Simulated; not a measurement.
# Ga: one candidate structure, part 2 of 2

Where does Ga go from the start given, samarium (9R) type (R-3m, No. 166)?

DFT r2SCAN, scalar-relativistic, plane waves, PAW. Earlier steps stand in the parts before.

## Step 4: The relaxation

Contents of input.yaml:

```yaml
crystal:
  lattice:
    - [1.4750256295, 0.8516064443, 7.0729630232]
    - [-1.4750256295, 0.8516064443, 7.0729630232]
    - [0.0, -1.7032128885, 7.0729630232]
  atoms:
    - { symbol: Ga, position: [0.0, 0.0, 0.0] }
    - { symbol: Ga, position: [0.2224885933, 0.2224885933, 0.2224885933] }
    - { symbol: Ga, position: [0.7775114067, 0.7775114067, 0.7775114067] }
basis:
  ecutwfc: 500
kpoints:
  mp_grid: { grid: [18, 18, 18] }
hamiltonian:
  xc: r2scan
scf:
  occupations: { method: gaussian, width: 0.1 }
output:
  forces: true
  stress: true
  eigenvalues: true
relax:
  adjacent_minimum: "off"
  f_tol: 0.01
  max_steps: 80
  cell: { stress_tol: 0.05 }
```

Standard output:

```text
Warning: RAYON_NUM_THREADS=1 ignored (pool sized by the plan → 1); use --threads N
basis.fft_grid_basis auto: the FFT boxes are laid along the combinations [[1, 0, -1], [0, 1, -1], [0, 0, 1]] of the cell's own vectors, 2.950, 2.950 and 7.275 Å long. The dense box has 24×24×54 points. Along the cell's own vectors, as sized, it would have 54×54×54, 5.06 times as many. Of the 12 symmetry operations that the crystal satisfies within crystal.symmetry.tolerance (time reversal apart; of a slab, those that keep its plane) the dense box along the cell's own vectors carries 12, and the one as laid loses 8 of those. basis.fft_grid_basis: typed keeps the cell's own vectors: state it where this run's energies or levels are differenced outside the engine with another run's, or held beside a run that keeps those vectors.
Engine: dft, aarch64-unknown-linux-gnu
Pseudopotentials: kind: paw
Pseudopotential: Ga, paw, valence charge 13, recommended cutoff 500 eV (meta_gga), Ga.paw
Functional definition: r2SCAN
  parameter k0 = 0.174
  parameter k1 = 0.065
  parameter a1 = 4.9479
  exchange = r2scan_x(k0 = k0, k1 = k1, a1 = a1)
  correlation = r2scan_c
Crystal: 3 atoms, lattice volume = 53.308 Å³
Basis set: ecut = 500 eV, 1357 PW (Γ), FFT grids on a1−a3, a2−a3, a3, exchange–correlation on 96×96×216 points (64 copies of the dense FFT grid, shifted against one another)
Bands: 24, of which v1, the nominal top of the filled ones, is band 20 counted from 1 (19 counted from 0)
Symmetry: 12 space group operations
Space group: R-3m (ITA 166), of the structure as read, at distance tolerance 3.8e-5 Å
k-points: 580 of 5832
Non-local potential: Ga, projectors of the file, l = 0: 2, l = 1: 2, l = 2: 3, l = 3: 1
PAW form: soft (Blöchl's): semilocal exchange-correlation on the pseudo side does not see the compensation charge
PAW frozen core: Ga, regenerated for the run's functional (the file was generated under x = pbe(κ = 0.804, μ = 0.2195149727645171), c = pbe(β = 0.06672455060314922))
PAW one-centre angular grid: Ga, 590 points (default); XC on 160 Gauss nodes
Initial density: superposition of atomic densities (neutral atoms: chi_scale 0, normalization atom), corrected by the library's trained network
Initial wavefunctions: pseudopotential atomic-orbital guess
Functional: x = r2scan, c = r2scan; τ floored in thin density (d = 2e-4 eV/Å³)
SCF iter   1: F=—  HF=-11370.341364 eV  |F-HF|=—  |Δ(HF+E_count)|=         —  Δρ=1.23e-2  dr2=2.95e-2  dr2_τ=1.49e-3  ethr=1.77e-3  ⟨swp⟩=5.0  Hψ=55187  notcnv=0
preconditioner: auto → Kerker (q_TF=auto, 2.590 Å⁻¹)  [metal: Δε(μ)=0.010 eV  Ē_g=17.210 eV  σ=0.100 eV  W_gap=0.05  n_scr=16 (ndim 8)  ℏωp=31.8 eV  f_vac=0.000  D(μ)=1.14/eV (n_scr^D=4)]
SCF iter   2: F=—  HF=-11370.353646 eV  |F-HF|=—  |Δ(HF+E_count)|=   1.23e-2  Δρ=3.41e-3  dr2=2.39e-3  dr2_τ=8.53e-5  ethr=7.57e-5  ⟨swp⟩=2.0  Hψ=32179  notcnv=0  defer=301
SCF iter   3: F=—  HF=-11370.353723 eV  |F-HF|=—  |Δ(HF+E_count)|=   7.77e-5  Δρ=2.80e-3  dr2=1.70e-3  dr2_τ=8.24e-6  ethr=6.14e-6  ⟨swp⟩=2.0  Hψ=22465  notcnv=0  defer=301
SCF iter   4: F=—  HF=-11370.353940 eV  |F-HF|=—  |Δ(HF+E_count)|=   2.16e-4  Δρ=1.12e-3  dr2=3.17e-4  dr2_τ=1.41e-6  ethr=4.35e-6  ⟨swp⟩=2.0  Hψ=16214  notcnv=0  defer=301
SCF iter   5: F=—  HF=-11370.354051 eV  |F-HF|=—  |Δ(HF+E_count)|=   1.11e-4  Δρ=3.25e-4  dr2=2.89e-5  dr2_τ=9.43e-8  ethr=8.13e-7  ⟨swp⟩=2.0  Hψ=16224  notcnv=0  defer=301
SCF iter   6: F=—  HF=-11370.354065 eV  |F-HF|=—  |Δ(HF+E_count)|=   1.41e-5  Δρ=5.20e-5  dr2=1.12e-6  dr2_τ=6.60e-9  ethr=7.42e-8  ⟨swp⟩=2.8  Hψ=24791  notcnv=0  defer=301
SCF iter   7: F=—  HF=-11370.354065 eV  |F-HF|=—  |Δ(HF+E_count)|=   8.72e-8  Δρ=1.42e-5  dr2=1.06e-7  dr2_τ=7.01e-10  ethr=2.88e-9  ⟨swp⟩=2.0  Hψ=24934  notcnv=0  defer=301
SCF iter   8: F=-11370.354065 eV  HF=-11370.354065 eV  |F-HF|=1.42e-8  |Δ(HF+E_count)|=   1.81e-7  Δρ=5.46e-6  dr2=1.77e-8  dr2_τ=1.02e-10  ethr=2.56e-10  ⟨swp⟩=6.4  Hψ=61985  notcnv=0
SCF 1 converged in 8 iterations: F = -11370.354065 eV  dr2 = 1.77e-8
relax step   1: F+E_penalty+E_count = -11370.35406515 eV  Δ(F+E_penalty+E_count) = +0.000e0 eV  max|allowed force component| = 1.290e-2 eV/Å  Δτ_max = 0.0000 Å  P = +0.328 GPa  Ω = 53.308 Å³  (8 SCF iters, dr2 threshold 1.00e-7 eV, accepted)
Crystal: 3 atoms, lattice volume = 53.650 Å³
Basis set: ecut = 500 eV, 1395 PW (Γ), FFT grids on a1−a3, a2−a3, a3, exchange–correlation on 96×96×216 points (64 copies of the dense FFT grid, shifted against one another)
Initial density: handed on by an earlier stage of this run
Initial wavefunctions: those handed on with the density
iter 1 solved again at ethr=8.83e-7 eV; its pass at ethr=3.10e-3 eV (dr2=3.44e-4 eV) is discarded
SCF iter   1: F=—  HF=-11370.354126 eV  |F-HF|=—  |Δ(HF+E_count)|=         —  Δρ=6.04e-4  dr2=3.27e-4  dr2_τ=4.81e-4  ethr=8.83e-7  ⟨swp⟩=2.0  Hψ=70672  notcnv=0
preconditioner: auto → Kerker (q_TF=auto, 2.587 Å⁻¹)  [metal: Δε(μ)=0.005 eV  Ē_g=17.022 eV  σ=0.100 eV  W_gap=0.03  n_scr=16 (ndim 8)  ℏωp=31.7 eV  f_vac=0.000  D(μ)=1.08/eV (n_scr^D=4)]
SCF iter   2: F=—  HF=-11370.355972 eV  |F-HF|=—  |Δ(HF+E_count)|=   1.85e-3  Δρ=3.12e-4  dr2=5.48e-5  dr2_τ=2.69e-7  ethr=8.38e-7  ⟨swp⟩=2.8  Hψ=25144  notcnv=0
SCF iter   3: F=—  HF=-11370.355984 eV  |F-HF|=—  |Δ(HF+E_count)|=   1.22e-5  Δρ=1.44e-4  dr2=1.70e-5  dr2_τ=1.10e-7  ethr=1.41e-7  ⟨swp⟩=1.6  Hψ=14808  notcnv=0
SCF iter   4: F=—  HF=-11370.355988 eV  |F-HF|=—  |Δ(HF+E_count)|=   3.34e-6  Δρ=5.05e-5  dr2=1.68e-6  dr2_τ=1.28e-8  ethr=4.37e-8  ⟨swp⟩=3.0  Hψ=25363  notcnv=0
SCF iter   5: F=—  HF=-11370.355987 eV  |F-HF|=—  |Δ(HF+E_count)|=   2.98e-7  Δρ=3.43e-5  dr2=7.67e-7  dr2_τ=2.63e-9  ethr=7.69e-10  ⟨swp⟩=5.4  Hψ=63819  notcnv=0
SCF iter   6: F=-11370.355987 eV  HF=-11370.355987 eV  |F-HF|=5.44e-8  |Δ(HF+E_count)|=   4.69e-8  Δρ=1.26e-5  dr2=1.70e-7  dr2_τ=2.89e-10  ethr=7.69e-10  ⟨swp⟩=3.0  Hψ=53106  notcnv=0
SCF 2 converged in 6 iterations: F = -11370.355987 eV  dr2 = 1.70e-7
relax step   2: F+E_penalty+E_count = -11370.35598734 eV  Δ(F+E_penalty+E_count) = -1.922e-3 eV  max|allowed force component| = 1.283e-3 eV/Å  Δτ_max = 0.0034 Å  P = -0.085 GPa  Ω = 53.650 Å³  energy of the carried Pulay correction = -1.419e-4 eV  (6 SCF iters, dr2 threshold 3.00e-7 eV, accepted)
Crystal: 3 atoms, lattice volume = 53.528 Å³
Basis set: ecut = 500 eV, 1371 PW (Γ), FFT grids on a1−a3, a2−a3, a3, exchange–correlation on 96×96×216 points (64 copies of the dense FFT grid, shifted against one another)
iter 1 solved again at ethr=3.77e-7 eV; its pass at ethr=3.10e-3 eV (dr2=1.47e-4 eV) is discarded
SCF iter   1: F=—  HF=-11370.355956 eV  |F-HF|=—  |Δ(HF+E_count)|=         —  Δρ=4.55e-4  dr2=1.41e-4  dr2_τ=1.81e-4  ethr=3.77e-7  ⟨swp⟩=2.1  Hψ=71293  notcnv=0
preconditioner: auto → Kerker (q_TF=auto, 2.588 Å⁻¹)  [metal: Δε(μ)=0.008 eV  Ē_g=17.041 eV  σ=0.100 eV  W_gap=0.04  n_scr=16 (ndim 8)  ℏωp=31.7 eV  f_vac=0.000  D(μ)=1.10/eV (n_scr^D=4)]
SCF iter   2: F=—  HF=-11370.356608 eV  |F-HF|=—  |Δ(HF+E_count)|=   6.52e-4  Δρ=2.14e-4  dr2=2.72e-5  dr2_τ=1.03e-7  ethr=3.61e-7  ⟨swp⟩=2.9  Hψ=25449  notcnv=0
SCF iter   3: F=—  HF=-11370.356615 eV  |F-HF|=—  |Δ(HF+E_count)|=   7.20e-6  Δρ=1.06e-4  dr2=7.48e-6  dr2_τ=5.12e-8  ethr=6.98e-8  ⟨swp⟩=1.9  Hψ=14962  notcnv=0
SCF iter   4: F=—  HF=-11370.356617 eV  |F-HF|=—  |Δ(HF+E_count)|=   1.77e-6  Δρ=4.16e-5  dr2=1.01e-6  dr2_τ=5.76e-9  ethr=1.92e-8  ⟨swp⟩=3.0  Hψ=25297  notcnv=0
SCF iter   5: F=—  HF=-11370.356617 eV  |F-HF|=—  |Δ(HF+E_count)|=   8.07e-9  Δρ=2.62e-5  dr2=3.68e-7  dr2_τ=1.41e-9  ethr=2.60e-9  ⟨swp⟩=2.4  Hψ=25135  notcnv=0
SCF iter   6: F=-11370.356617 eV  HF=-11370.356617 eV  |F-HF|=1.33e-9  |Δ(HF+E_count)|=   7.13e-8  Δρ=7.27e-6  dr2=3.51e-8  dr2_τ=1.10e-10  ethr=3.61e-10  ⟨swp⟩=4.0  Hψ=48670  notcnv=0
SCF 3 converged in 6 iterations: F = -11370.356617 eV  dr2 = 3.51e-8
relax step   3: F+E_penalty+E_count = -11370.35661658 eV  Δ(F+E_penalty+E_count) = -6.292e-4 eV  max|allowed force component| = 1.417e-3 eV/Å  Δτ_max = 0.0001 Å  P = +0.035 GPa  Ω = 53.528 Å³  energy of the carried Pulay correction = -9.160e-5 eV  (6 SCF iters, dr2 threshold 1.41e-7 eV, accepted)
[... from here on, the SCF cycles and remarks between the steps are left out ...]
relax step   4: F+E_penalty+E_count = -11370.35665213 eV  Δ(F+E_penalty+E_count) = -3.555e-5 eV  max|allowed force component| = 4.587e-4 eV/Å  Δτ_max = 0.0004 Å  P = -0.017 GPa  Ω = 53.579 Å³  energy of the carried Pulay correction = -1.126e-4 eV  (6 SCF iters, dr2 threshold 2.89e-8 eV, accepted)
relax step   5: F+E_penalty+E_count = -11370.35669937 eV  Δ(F+E_penalty+E_count) = -4.725e-5 eV  max|allowed force component| = 3.532e-3 eV/Å  Δτ_max = 0.0005 Å  P = +0.001 GPa  Ω = 53.566 Å³  energy of the carried Pulay correction = -1.070e-4 eV  (9 SCF iters, accepted)
relax step   6: F+E_penalty+E_count = -11370.35767714 eV  Δ(F+E_penalty+E_count) = -9.778e-4 eV  max|allowed force component| = 4.663e-2 eV/Å  Δτ_max = 0.0151 Å  P = +0.580 GPa  Ω = 53.290 Å³  energy of the carried Pulay correction = +7.550e-6 eV  (12 SCF iters, accepted)
relax step   7: F+E_penalty+E_count = -11370.35739919 eV  Δ(F+E_penalty+E_count) = +2.780e-4 eV  max|allowed force component| = 4.526e-3 eV/Å  Δτ_max = 0.0144 Å  P = -0.020 GPa  Ω = 53.607 Å³  energy of the carried Pulay correction = -1.241e-4 eV  (8 SCF iters, dr2 threshold 3.00e-7 eV, rejected (line search))
relax step   8: F+E_penalty+E_count = -11370.35614384 eV  Δ(F+E_penalty+E_count) = +1.533e-3 eV  max|allowed force component| = 4.883e-3 eV/Å  Δτ_max = 0.0100 Å  P = -0.595 GPa  Ω = 54.443 Å³  energy of the carried Pulay correction = -4.677e-4 eV  (12 SCF iters, rejected (line search))
relax step   9: F+E_penalty+E_count = -11370.35859609 eV  Δ(F+E_penalty+E_count) = -9.190e-4 eV  max|allowed force component| = 2.066e-2 eV/Å  Δτ_max = 0.0186 Å  P = -0.239 GPa  Ω = 53.956 Å³  energy of the carried Pulay correction = -2.683e-4 eV  (12 SCF iters, accepted)
relax step  10: F+E_penalty+E_count = -11370.35904408 eV  Δ(F+E_penalty+E_count) = -4.480e-4 eV  max|allowed force component| = 6.933e-4 eV/Å  Δτ_max = 0.0056 Å  P = +0.013 GPa  Ω = 53.745 Å³  energy of the carried Pulay correction = -1.813e-4 eV  (7 SCF iters, dr2 threshold 1.82e-7 eV, accepted)
relax step  11: F+E_penalty+E_count = -11370.35906314 eV  Δ(F+E_penalty+E_count) = -1.906e-5 eV  max|allowed force component| = 3.795e-4 eV/Å  Δτ_max = 0.0003 Å  P = +0.001 GPa  Ω = 53.776 Å³  energy of the carried Pulay correction = -1.939e-4 eV  (7 SCF iters, dr2 threshold 6.44e-9 eV, accepted)
Basis set: ecut = 500 eV, 1347 PW (Γ), FFT grids on a1−a3, a2−a3, a3, exchange–correlation on 96×96×240 points (64 copies of the dense FFT grid, shifted against one another)
Initial wavefunctions: pseudopotential atomic-orbital guess (no wavefunctions were taken with the density)
iter 1 solved again at ethr=6.46e-8 eV; its pass at ethr=3.10e-3 eV (dr2=2.52e-5 eV) is discarded
SCF iter   1: F=—  HF=-11370.359220 eV  |F-HF|=—  |Δ(HF+E_count)|=         —  Δρ=2.98e-4  dr2=1.68e-6  dr2_τ=3.71e-6  ethr=6.46e-8  ⟨swp⟩=2.9  Hψ=86596  notcnv=0
preconditioner: auto → Kerker (q_TF=auto, 2.586 Å⁻¹)  [metal: Δε(μ)=0.001 eV  Ē_g=17.151 eV  σ=0.100 eV  W_gap=0.01  n_scr=12 (ndim 8)  ℏωp=31.6 eV  f_vac=0.000  D(μ)=1.16/eV (n_scr^D=4)]
SCF iter   2: F=—  HF=-11370.359552 eV  |F-HF|=—  |Δ(HF+E_count)|=   3.32e-4  Δρ=1.53e-4  dr2=6.07e-7  dr2_τ=1.64e-6  ethr=4.31e-9  ⟨swp⟩=2.0  Hψ=25311  notcnv=0
SCF iter   3: F=—  HF=-11370.359670 eV  |F-HF|=—  |Δ(HF+E_count)|=   1.18e-4  Δρ=2.37e-5  dr2=1.98e-8  dr2_τ=3.69e-8  ethr=1.56e-9  ⟨swp⟩=2.0  Hψ=25312  notcnv=0
SCF iter   4: F=—  HF=-11370.359673 eV  |F-HF|=—  |Δ(HF+E_count)|=   2.63e-6  Δρ=7.48e-6  dr2=9.31e-9  dr2_τ=1.30e-9  ethr=5.07e-11  ⟨swp⟩=2.0  Hψ=25312  notcnv=0
SCF iter   5: F=—  HF=-11370.359673 eV  |F-HF|=—  |Δ(HF+E_count)|=   8.42e-8  Δρ=1.08e-6  dr2=4.31e-10  dr2_τ=5.65e-12  ethr=2.39e-11  ⟨swp⟩=2.2  Hψ=25067  notcnv=0
SCF iter   6: F=—  HF=-11370.359673 eV  |F-HF|=—  |Δ(HF+E_count)|=   1.00e-9  Δρ=4.14e-7  dr2=7.33e-11  dr2_τ=1.42e-12  ethr=1.10e-12  ⟨swp⟩=2.0  Hψ=16623  notcnv=0
SCF iter   7: F=-11370.359673 eV  HF=-11370.359673 eV  |F-HF|=1.82e-12  |Δ(HF+E_count)|=  2.40e-10  Δρ=1.05e-7  dr2=5.53e-12  dr2_τ=6.02e-14  ethr=1.00e-12  ⟨swp⟩=5.6  Hψ=62232  notcnv=0
SCF 12 converged in 7 iterations: F = -11370.359673 eV  dr2 = 5.53e-12
relax step  12: F+E_penalty+E_count = -11370.35967283 eV  Δ(F+E_penalty+E_count) = -6.097e-4 eV  max|allowed force component| = 3.899e-4 eV/Å  Δτ_max = 0.0000 Å  P = +0.004 GPa  Ω = 53.776 Å³  stress off target by 2.76e-2 GPa  SCF on the basis re-selected at this cell (its energy is not comparable with the rows above)  (7 SCF iters)
basis re-selected at this cell: Δ(F+E_penalty+E_count) = -6.097e-4 eV, ΔP = +0.003 GPa vs the last step (what re-selecting the basis moved, of the pressure what is left beyond the Pulay correction that the steps carried, after the strain that the cell walked since its last selection, with what the two solves' SCF thresholds leave and, on support functions, any second-order correction that the steps lacked; it is no measure of the basis error at this ecutwfc). The dense FFT grid was sized anew with the basis: this SCF ran on 24×24×60 points, the steps before it on 24×24×54, so part of this shift can come from that change (see relax.cell in the input reference). This SCF's stress stands 2.76e-2 GPa from its target on what of the cell is left free (relax.cell.stress_tol is 5.00e-2 GPa) and its largest allowed force component is 3.90e-4 eV/Å (relax.f_tol is 1.00e-2 eV/Å): within both
SCF converged after 7 iterations
Free energy (F): -11370.359673 eV
Harris-Foulkes:  -11370.359673 eV  (|F-HF|=1.82e-12)
Internal energy: -11370.353858 eV  (E = F + TS)
E sigma→0 (E₀):  -11370.356766 eV
Entropy (-TS):   -0.005814 eV (-1.938 meV/atom)
Fermi energy:    10.377917 eV
--- Per-component energies (eV) ---
  E_band       = -102.895042
  E_kinetic    = 343.345750
  E_local      = -5248.624750  (includes V_loc(G=0)·N_el)
  E_nonlocal   = 1273.154373
  E_hartree    = 2478.378677
  E_xc         = -187.732421
  E_vxc        = -180.265285  (∫ρ·V_xc dr)
  E_paw        = -6001.595599  (= ΣΔE_a)
  E_vpaw       = -1257.434677  (= ΣTr[D̂ρ^β])
  E_aug_tail   = -0.000119  (compensation charges beyond the density's cutoff)
  E_vtau       = 10.172257  (kinetic-family band-sum trace: ∫τ·v_τ [+ j·A + Jᵃ·Aᵃ] dr)
  E_ewald      = -4025.320559
  E_core_change = -1.959210  (= ΣΔE_core)
  E_smearing   = -0.005814  (= −TS)
  E_closure    = 0.000000  (closes the sum)
  Σ components = -11370.359673   (vs F -11370.359673, Δ=0.00e0)
--- Forces (eV/Å), atoms counted from 1 ---
  atom   1  Ga     0.00000000     0.00000000    -0.00000000
  atom   2  Ga     0.00000000     0.00000000     0.00038988
  atom   3  Ga     0.00000000    -0.00000000    -0.00038988
  max |Σ_I F_I| component: 4.27e-31 eV/Å
--- Stress (GPa, compression-positive) ---
       -0.008362      -0.000000      -0.000000
       -0.000000      -0.008362       0.000000
       -0.000000       0.000000       0.027599
  P = ⅓ Tr σ = 0.0036 GPa (0.036 kbar)
--- Band table (eV; the first three rows and the last of 580) ---
  k-point 0: bands = ["-5.2858", "-5.2602", "-5.2219", "-5.1767", "-5.1767", "-5.1450", "-5.1450", "-5.1394", "-5.1394", "-5.0385", "-5.0385", "-4.9532", "-4.9532", "-4.9464", "-4.9464", "-1.7367", "1.1299", "1.1762", "9.9381", "9.9789", "21.9895", "22.7739", "22.7739", "22.8614"]
  k-point 1: bands = ["-5.2793", "-5.2543", "-5.2172", "-5.1793", "-5.1687", "-5.1467", "-5.1415", "-5.1367", "-5.1318", "-5.0433", "-5.0411", "-4.9626", "-4.9536", "-4.9515", "-4.9463", "-1.6552", "1.1258", "1.3442", "9.8294", "10.2486", "21.3872", "21.9890", "22.0789", "22.0821"]
  k-point 2: bands = ["-5.2647", "-5.2425", "-5.2059", "-5.1836", "-5.1513", "-5.1457", "-5.1427", "-5.1129", "-5.1101", "-5.0571", "-5.0481", "-4.9851", "-4.9677", "-4.9548", "-4.9462", "-1.4092", "1.2664", "1.6953", "9.8639", "10.6954", "19.1328", "20.1222", "21.0802", "21.6740"]
  k-point 579: bands = ["-5.2988", "-5.2400", "-5.2264", "-5.1728", "-5.1728", "-5.1546", "-5.1546", "-5.1363", "-5.1363", "-5.0124", "-5.0124", "-4.9988", "-4.9988", "-4.9242", "-4.9242", "-1.0492", "-0.9874", "4.1802", "5.5480", "16.1717", "16.2261", "22.3305", "22.3305", "23.7127"]
--- Relaxed structure (11 steps of the walk, 9 accepted, 1 SCFs on fresh bases) ---
  F+E_penalty+E_count = -11370.35967283 eV   max|allowed force component| = 3.899e-4 eV/Å   (the final SCF, on the basis selected at the relaxed cell)
  cell:  # Å, volume = 53.7757 Å³
    - [1.4342373949635834, 0.8280573460818349, 7.546639075898521]
    - [-1.4342373949635834, 0.8280573460818349, 7.546639075898521]
    - [3.6661045679866155e-33, -1.6561146921103214, 7.546639075904374]
  atoms:
    - { symbol: Ga, position: [1.703202854632719e-21, 1.7032028546332483e-21, 1.7032028519043127e-21] }
    - { symbol: Ga, position: [0.2225336470135558, 0.2225336470135558, 0.22253364701355585] }
    - { symbol: Ga, position: [0.7774663529864441, 0.7774663529864441, 0.7774663529864442] }
```

Run time: 17 min. Hardware: 1 thread of an Arm CPU, shared host; peak memory 1.1 GiB.

The steps of the relaxation:

| step | E - E(step 1) (eV/cell) | largest force component (eV/Å) | pressure (GPa) | volume (Å³) |
| --- | --- | --- | --- | --- |
| 1 | 0.0000 | 0.0129 | 0.33 | 53.31 |
| 2 | -0.0019 | 0.0013 | -0.09 | 53.65 |
| 3 | -0.0026 | 0.0014 | 0.04 | 53.53 |
| 4 | -0.0026 | 0.0005 | -0.02 | 53.58 |
| 5 | -0.0026 | 0.0035 | 0.00 | 53.57 |
| 6 | -0.0036 | 0.0466 | 0.58 | 53.29 |
| 7 | -0.0033 | 0.0045 | -0.02 | 53.61 |
| 8 | -0.0021 | 0.0049 | -0.59 | 54.44 |
| 9 | -0.0045 | 0.0207 | -0.24 | 53.96 |
| 10 | -0.0050 | 0.0007 | 0.01 | 53.75 |
| 11 | -0.0050 | 0.0004 | 0.00 | 53.78 |
| 12 | -0.0056 | 0.0004 | 0.00 | 53.78 |

Step 1 is the start. Step 12 repeats the geometry before it on a plane-wave basis chosen anew for that cell, so its energy need not be comparable with the rows above. The walk judges its steps with a correction for the finite basis (Pulay term) that this column leaves out, so accepted steps can climb here and lower ones be refused.

Lengths and angles in the start's conventional setting:

|  | before | after | change |
| --- | --- | --- | --- |
| a (Å) | 2.950 | 2.868 | -2.8 % |
| b (Å) | 2.950 | 2.868 | -2.8 % |
| c (Å) | 21.219 | 22.640 | +6.7 % |
| volume (Å³/atom) | 17.77 | 17.93 | +0.9 % |
| shortest distance (Å) | 2.904 | 2.868 | -1.2 % |
| space group (0.01 Å) | R-3m | R-3m | same |

The run keeps the 12 symmetry operations of the start, so it could not have lowered the symmetry.

## Step 5: Results

This closing draws on all 2 parts. Changes of volume or cell count from the first structure of part 1.

```
           quantity                                                                        value
cell (conventional)  a = 2.868 Å, b = 2.868 Å, c = 22.640 Å, α = 90.00°, β = 90.00°, γ = 120.00°
        space group                                                               R-3m (No. 166)
             volume                                                                17.93 Å³/atom
    gap on the mesh                                                                 none (metal)
```

The space group stayed R-3m, and from the first guess the volume went from 22.28 to 17.93 Å³/atom.
